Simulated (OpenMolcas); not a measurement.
# [CoH6O3F3]− (mer-[CoF3(H2O)3]-): a chain of runs, part 2 of 3

OpenMolcas 26.06.

### Step 4. The vertical excitations at CASPT2(7,5)/ANO-R1 (sfX2C, RICD fitting, ipea shift 0.25 Eh, pt2 variant RMS, 10 states averaged, sigma2 shift 0.3) (run 11)

step11.inp reads:

```
&gateway
coord
13
angstrom
Co       0.328930       0.079540      -0.078780
F        0.197640       0.240760       1.887560
F       -0.222840      -0.223020      -1.966360
F        2.321280       0.099350      -0.273300
O       -2.021590       0.122980       0.066960
H       -2.308930      -0.633750       0.589850
H       -2.231210      -0.068080      -0.855560
O        0.367280       2.367950      -0.109650
H        1.258750       2.620950      -0.379010
H        0.282930       2.591120       0.826840
O        0.341480      -2.218300       0.130930
H        0.951980      -2.431570       0.847520
H        0.734300      -2.547930      -0.687020
basis
ANO-R1
group
NoSym
ricd
&seward
&rasscf
fileorb
$CurrDir/step2.RasOrb
spin
4
nactel
7 0 0
inactive
39
ras2
5
ciroot
10 10 1
orblisting
Few
orbappear
Compact
&caspt2
rmultistate
all
sig2
0.3
properties
```

Started as:

```console
$ export MOLCAS_MEM=1860
$ pymolcas step11.inp > step11.log
```

The program printed:

```text
--- Start Module: gateway ---

                                              &GATEWAY

                       available to each process: 1.9 GB of memory, 1 thread

++    Symmetry information:
      ---------------------

                    Character Table for C1

                             E
                    a        1  x, y, xy, Rz, z, xz, Ry, yz, Rx, I
--

++    Basis set information:
      ----------------------

      Basis set label: CO.ANO-R...5S3P2D1F.

      Electronic valence basis set:
      ------------------
      Associated Effective Charge  27.000000 au
      Associated Actual Charge     27.000000 au
      Nuclear Model: Finite nucleus - Gaussian distribution
        Gaussian exponent, Xi/bohr**(-2):  2.87167E+08

      Shell  nPrim  nBasis  Cartesian Spherical Contaminant
         s      20       5        X
         p      12       3        X
         d       9       2                 X
         f       5       1                 X

      Basis set label: F.ANO-R...3S2P1D.

      Electronic valence basis set:
      ------------------
      Associated Effective Charge   9.000000 au
      Associated Actual Charge      9.000000 au
      Nuclear Model: Finite nucleus - Gaussian distribution
        Gaussian exponent, Xi/bohr**(-2):  5.35469E+08

      Shell  nPrim  nBasis  Cartesian Spherical Contaminant
         s      13       3        X
         p       8       2        X
         d       4       1                 X

      Basis set label: O.ANO-R...3S2P1D.

      Electronic valence basis set:
      ------------------
      Associated Effective Charge   8.000000 au
      Associated Actual Charge      8.000000 au
      Nuclear Model: Finite nucleus - Gaussian distribution
        Gaussian exponent, Xi/bohr**(-2):  5.86314E+08

      Shell  nPrim  nBasis  Cartesian Spherical Contaminant
         s      13       3        X
         p       8       2        X
         d       4       1                 X

      Basis set label: H.ANO-R...2S1P.

      Electronic valence basis set:
      ------------------
      Associated Effective Charge   1.000000 au
      Associated Actual Charge      1.000000 au
      Nuclear Model: Finite nucleus - Gaussian distribution
        Gaussian exponent, Xi/bohr**(-2):  2.12482E+09

      Shell  nPrim  nBasis  Cartesian Spherical Contaminant
         s       7       2        X
         p       4       1        X

      Basis set label: O.ANO-R...3S2P1D.

      Electronic valence basis set:
      ------------------
      Associated Effective Charge   8.000000 au
      Associated Actual Charge      8.000000 au
      Nuclear Model: Finite nucleus - Gaussian distribution
        Gaussian exponent, Xi/bohr**(-2):  5.86314E+08

      Shell  nPrim  nBasis  Cartesian Spherical Contaminant
         s      13       3        X
         p       8       2        X
         d       4       1                 X

      Basis set label: H.ANO-R...2S1P.

      Electronic valence basis set:
      ------------------
      Associated Effective Charge   1.000000 au
      Associated Actual Charge      1.000000 au
      Nuclear Model: Finite nucleus - Gaussian distribution
        Gaussian exponent, Xi/bohr**(-2):  2.12482E+09

      Shell  nPrim  nBasis  Cartesian Spherical Contaminant
         s       7       2        X
         p       4       1        X

      Basis set label: O.ANO-R...3S2P1D.

      Electronic valence basis set:
      ------------------
      Associated Effective Charge   8.000000 au
      Associated Actual Charge      8.000000 au
      Nuclear Model: Finite nucleus - Gaussian distribution
        Gaussian exponent, Xi/bohr**(-2):  5.86314E+08

      Shell  nPrim  nBasis  Cartesian Spherical Contaminant
         s      13       3        X
         p       8       2        X
         d       4       1                 X

      Basis set label: H.ANO-R...2S1P.

      Electronic valence basis set:
      ------------------
      Associated Effective Charge   1.000000 au
      Associated Actual Charge      1.000000 au
      Nuclear Model: Finite nucleus - Gaussian distribution
        Gaussian exponent, Xi/bohr**(-2):  2.12482E+09

      Shell  nPrim  nBasis  Cartesian Spherical Contaminant
         s       7       2        X
         p       4       1        X
--

++    Molecular structure info:
      -------------------------

                    ************************************************
                    **** Cartesian Coordinates / bohr, angstrom ****
                    ************************************************

     Center  Label                x              y              z                     x              y              z
        1      CO1              0.621588       0.150309      -0.148873              0.328930       0.079540      -0.078780
        2      F2               0.373485       0.454970       3.566971              0.197640       0.240760       1.887560
        3      F3              -0.421107      -0.421447      -3.715882             -0.222840      -0.223020      -1.966360
[... 9 lines of this table left out ...]
       13      H13              1.387626      -4.814890      -1.298280              0.734300      -2.547930      -0.687020

                    ***************************************
                    *    InterNuclear Distances / bohr    *
                    ***************************************

[... 185 lines left out ...]
                                         RASSCF iterations: Energy and convergence statistics
[... 20 lines left out ...]
      printout of CI-coefficients larger than  0.05 for root  1
[... 8 lines left out ...]
      printout of CI-coefficients larger than  0.05 for root  2
[... 8 lines left out ...]
      printout of CI-coefficients larger than  0.05 for root  3
[... 8 lines left out ...]
      printout of CI-coefficients larger than  0.05 for root  4
[... 8 lines left out ...]
      printout of CI-coefficients larger than  0.05 for root  5
[... 8 lines left out ...]
      printout of CI-coefficients larger than  0.05 for root  6
[... 8 lines left out ...]
      printout of CI-coefficients larger than  0.05 for root  7
[... 8 lines left out ...]
      printout of CI-coefficients larger than  0.05 for root  8
[... 8 lines left out ...]
      printout of CI-coefficients larger than  0.05 for root  9
[... 8 lines left out ...]
      printout of CI-coefficients larger than  0.05 for root 10
[... 8 lines left out ...]
      Natural orbitals and occupation numbers for root  1
[... 8 lines left out ...]
      Natural orbitals and occupation numbers for root  4
[... 8 lines left out ...]
      Natural orbitals and occupation numbers for root  7
[... 8 lines left out ...]
      Natural orbitals and occupation numbers for root 10
[... 10 lines left out ...]
      RASSCF energy for state 10                  -1918.91509871
[... 13 lines left out ...]
::    RASSCF root number  2 Total energy:  -1919.03503984
[... 2 lines left out ...]
::    RASSCF root number  5 Total energy:  -1919.01511746
[... 2 lines left out ...]
::    RASSCF root number  8 Total energy:  -1918.94948096
[... 120 lines left out ...]
      Von Neumann Entropy (Root   1) =  1.57323
[... 257 lines left out ...]
      Dipole Moment (debye):
[... 313 lines left out ...]
      Von Neumann Entropy (Root   4) =  1.51869
[... 256 lines left out ...]
      Dipole Moment (debye):
[... 312 lines left out ...]
      Von Neumann Entropy (Root   7) =  1.50034
[... 207 lines left out ...]
   Spin density orbitals for root   1 are written to the SPDORB.1 file
[... 2 lines left out ...]
      Spin density orbitals for root   4 are written to the SPDORB.4 file
[... 2 lines left out ...]
      Spin density orbitals for root   7 are written to the SPDORB.7 file
[... 2 lines left out ...]
      Spin density orbitals for root  10 are written to the SPDORB.10 file
[... 131 lines left out ...]
  FINAL CASPT2 RESULT:
[... 7 lines left out ...]
      Reference weight:           0.73489
[... 135 lines left out ...]
  FINAL CASPT2 RESULT:
[... 7 lines left out ...]
      Reference weight:           0.73549
[... 135 lines left out ...]
  FINAL CASPT2 RESULT:
[... 7 lines left out ...]
      Reference weight:           0.73397
[... 135 lines left out ...]
  FINAL CASPT2 RESULT:
[... 7 lines left out ...]
      Reference weight:           0.73684
[... 135 lines left out ...]
  FINAL CASPT2 RESULT:
[... 7 lines left out ...]
      Reference weight:           0.73522
[... 135 lines left out ...]
  FINAL CASPT2 RESULT:
[... 7 lines left out ...]
      Reference weight:           0.73719
[... 135 lines left out ...]
  FINAL CASPT2 RESULT:
[... 7 lines left out ...]
      Reference weight:           0.73830
[... 135 lines left out ...]
  FINAL CASPT2 RESULT:
[... 7 lines left out ...]
      Reference weight:           0.73597
[... 135 lines left out ...]
  FINAL CASPT2 RESULT:
[... 7 lines left out ...]
      Reference weight:           0.73670
[... 135 lines left out ...]
  FINAL CASPT2 RESULT:
[... 7 lines left out ...]
      Reference weight:           0.73609
[... 136 lines left out ...]
::    RMS-CASPT2 Root  2     Total energy:  -1920.63658552
[... 2 lines left out ...]
::    RMS-CASPT2 Root  5     Total energy:  -1920.61358382
[... 2 lines left out ...]
::    RMS-CASPT2 Root  8     Total energy:  -1920.56069903
[... 31 lines left out ...]
        Conf  SGUGA info        Occupation    Coefficient         Weight
[... 6 lines left out ...]
  The CI coefficients for the MIXED state nr.   2
--------------------------------------------------------------------------------
 CI COEFFICIENTS LARGER THAN  5.00E-02
  Occupation of active orbitals, and spin coupling
  of open shells. (u,d: Spin up or down).
  SGUGA info is (Midvert:IsyUp:UpperWalk/LowerWalk)
        Conf  SGUGA info        Occupation    Coefficient         Weight
           1  ( 1:1:   1/   1)   22uuu           0.474734       0.225373
           2  ( 2:1:   1/   1)   2u2uu           0.472507       0.223263
           3  ( 2:1:   2/   1)   2uu2u          -0.282311       0.079699
[... 5 lines of this table left out ...]
          10  ( 3:1:   3/   1)   uuu22           0.207538       0.043072

  The CI coefficients for the MIXED state nr.   3
--------------------------------------------------------------------------------
 CI COEFFICIENTS LARGER THAN  5.00E-02
  Occupation of active orbitals, and spin coupling
  of open shells. (u,d: Spin up or down).
  SGUGA info is (Midvert:IsyUp:UpperWalk/LowerWalk)
        Conf  SGUGA info        Occupation    Coefficient         Weight
           1  ( 1:1:   1/   1)   22uuu          -0.075853       0.005754
           2  ( 2:1:   1/   1)   2u2uu           0.697456       0.486445
           3  ( 2:1:   2/   1)   2uu2u           0.123377       0.015222
[... 6 lines of this table left out ...]
          10  ( 3:1:   3/   1)   uuu22          -0.229751       0.052785

  The CI coefficients for the MIXED state nr.   4
--------------------------------------------------------------------------------
 CI COEFFICIENTS LARGER THAN  5.00E-02
  Occupation of active orbitals, and spin coupling
  of open shells. (u,d: Spin up or down).
  SGUGA info is (Midvert:IsyUp:UpperWalk/LowerWalk)
        Conf  SGUGA info        Occupation    Coefficient         Weight
           2  ( 2:1:   1/   1)   2u2uu           0.360659       0.130075
           3  ( 2:1:   2/   1)   2uu2u          -0.207561       0.043081
           4  ( 2:1:   3/   1)   2uuu2          -0.086819       0.007538
[... 4 lines of this table left out ...]
          10  ( 3:1:   3/   1)   uuu22          -0.136459       0.018621

  The CI coefficients for the MIXED state nr.   5
--------------------------------------------------------------------------------
 CI COEFFICIENTS LARGER THAN  5.00E-02
  Occupation of active orbitals, and spin coupling
  of open shells. (u,d: Spin up or down).
  SGUGA info is (Midvert:IsyUp:UpperWalk/LowerWalk)
        Conf  SGUGA info        Occupation    Coefficient         Weight
           2  ( 2:1:   1/   1)   2u2uu           0.093172       0.008681
           3  ( 2:1:   2/   1)   2uu2u           0.299935       0.089961
           4  ( 2:1:   3/   1)   2uuu2           0.563625       0.317673
[... 4 lines of this table left out ...]
          10  ( 3:1:   3/   1)   uuu22          -0.467903       0.218933

  The CI coefficients for the MIXED state nr.   6
--------------------------------------------------------------------------------
 CI COEFFICIENTS LARGER THAN  5.00E-02
  Occupation of active orbitals, and spin coupling
  of open shells. (u,d: Spin up or down).
  SGUGA info is (Midvert:IsyUp:UpperWalk/LowerWalk)
        Conf  SGUGA info        Occupation    Coefficient         Weight
           1  ( 1:1:   1/   1)   22uuu           0.292132       0.085341
           2  ( 2:1:   1/   1)   2u2uu          -0.114296       0.013064
           3  ( 2:1:   2/   1)   2uu2u           0.522298       0.272795
[... 5 lines of this table left out ...]
          10  ( 3:1:   3/   1)   uuu22           0.069360       0.004811

  The CI coefficients for the MIXED state nr.   7
--------------------------------------------------------------------------------
 CI COEFFICIENTS LARGER THAN  5.00E-02
  Occupation of active orbitals, and spin coupling
  of open shells. (u,d: Spin up or down).
  SGUGA info is (Midvert:IsyUp:UpperWalk/LowerWalk)
        Conf  SGUGA info        Occupation    Coefficient         Weight
           1  ( 1:1:   1/   1)   22uuu          -0.192099       0.036902
           2  ( 2:1:   1/   1)   2u2uu           0.159497       0.025439
           3  ( 2:1:   2/   1)   2uu2u          -0.214500       0.046010
[... 5 lines of this table left out ...]
          10  ( 3:1:   3/   1)   uuu22           0.589769       0.347828

  The CI coefficients for the MIXED state nr.   8
--------------------------------------------------------------------------------
 CI COEFFICIENTS LARGER THAN  5.00E-02
  Occupation of active orbitals, and spin coupling
  of open shells. (u,d: Spin up or down).
  SGUGA info is (Midvert:IsyUp:UpperWalk/LowerWalk)
        Conf  SGUGA info        Occupation    Coefficient         Weight
           1  ( 1:1:   1/   1)   22uuu           0.147558       0.021773
           2  ( 2:1:   1/   1)   2u2uu           0.105082       0.011042
           3  ( 2:1:   2/   1)   2uu2u           0.283070       0.080128
[... 5 lines of this table left out ...]
          10  ( 3:1:   3/   1)   uuu22           0.342606       0.117379

  The CI coefficients for the MIXED state nr.   9
--------------------------------------------------------------------------------
 CI COEFFICIENTS LARGER THAN  5.00E-02
  Occupation of active orbitals, and spin coupling
  of open shells. (u,d: Spin up or down).
  SGUGA info is (Midvert:IsyUp:UpperWalk/LowerWalk)
        Conf  SGUGA info        Occupation    Coefficient         Weight
           1  ( 1:1:   1/   1)   22uuu          -0.485547       0.235756
           2  ( 2:1:   1/   1)   2u2uu           0.074149       0.005498
           3  ( 2:1:   2/   1)   2uu2u          -0.213423       0.045549
           6  ( 2:1:   2/   2)   u2u2u          -0.503996       0.254012
           8  ( 3:1:   1/   1)   uu22u           0.588303       0.346100
           9  ( 3:1:   2/   1)   uu2u2          -0.156881       0.024612
          10  ( 3:1:   3/   1)   uuu22          -0.288669       0.083330

  The CI coefficients for the MIXED state nr.  10
--------------------------------------------------------------------------------
 CI COEFFICIENTS LARGER THAN  5.00E-02
  Occupation of active orbitals, and spin coupling
  of open shells. (u,d: Spin up or down).
  SGUGA info is (Midvert:IsyUp:UpperWalk/LowerWalk)
        Conf  SGUGA info        Occupation    Coefficient         Weight
           1  ( 1:1:   1/   1)   22uuu           0.480744       0.231115
           2  ( 2:1:   1/   1)   2u2uu           0.082316       0.006776
           4  ( 2:1:   3/   1)   2uuu2          -0.340810       0.116151
[... 5 lines of this table left out ...]
          10  ( 3:1:   3/   1)   uuu22          -0.231080       0.053398

--

--- Stop Module: caspt2 /rc=_RC_ALL_IS_WELL_ ---
           step11.caspt2.molden.8 step11.caspt2.molden.9 step11.caspt2.molden.10 step11.Pt2Orb.1 step11.Pt2Orb.3 step11.Pt2Orb.2 step11.Pt2Orb.4 step11.Pt2Orb.5 step11.Pt2Orb.6
           step11.Pt2Orb.7 step11.Pt2Orb.8 step11.Pt2Orb.9 step11.Pt2Orb.10 xmldump
--- Module caspt2 spent 2 minutes 7 seconds ---

.##################.
.# Happy landing! #.
.##################.

    Timing: Wall=153.62 User=129.55 System=23.97
```

Run time: 2.6 min. Hardware: 1 thread of Arm Neoverse V2, shared host; peak memory 0.24 GiB.

The roots found:

```csv
excited state,energy (eV)
1,0.223
2,0.329
3,0.777
4,0.849
5,0.984
6,1.688
7,2.288
8,2.750
9,3.397
```

(Continued in part 3 of 3.)
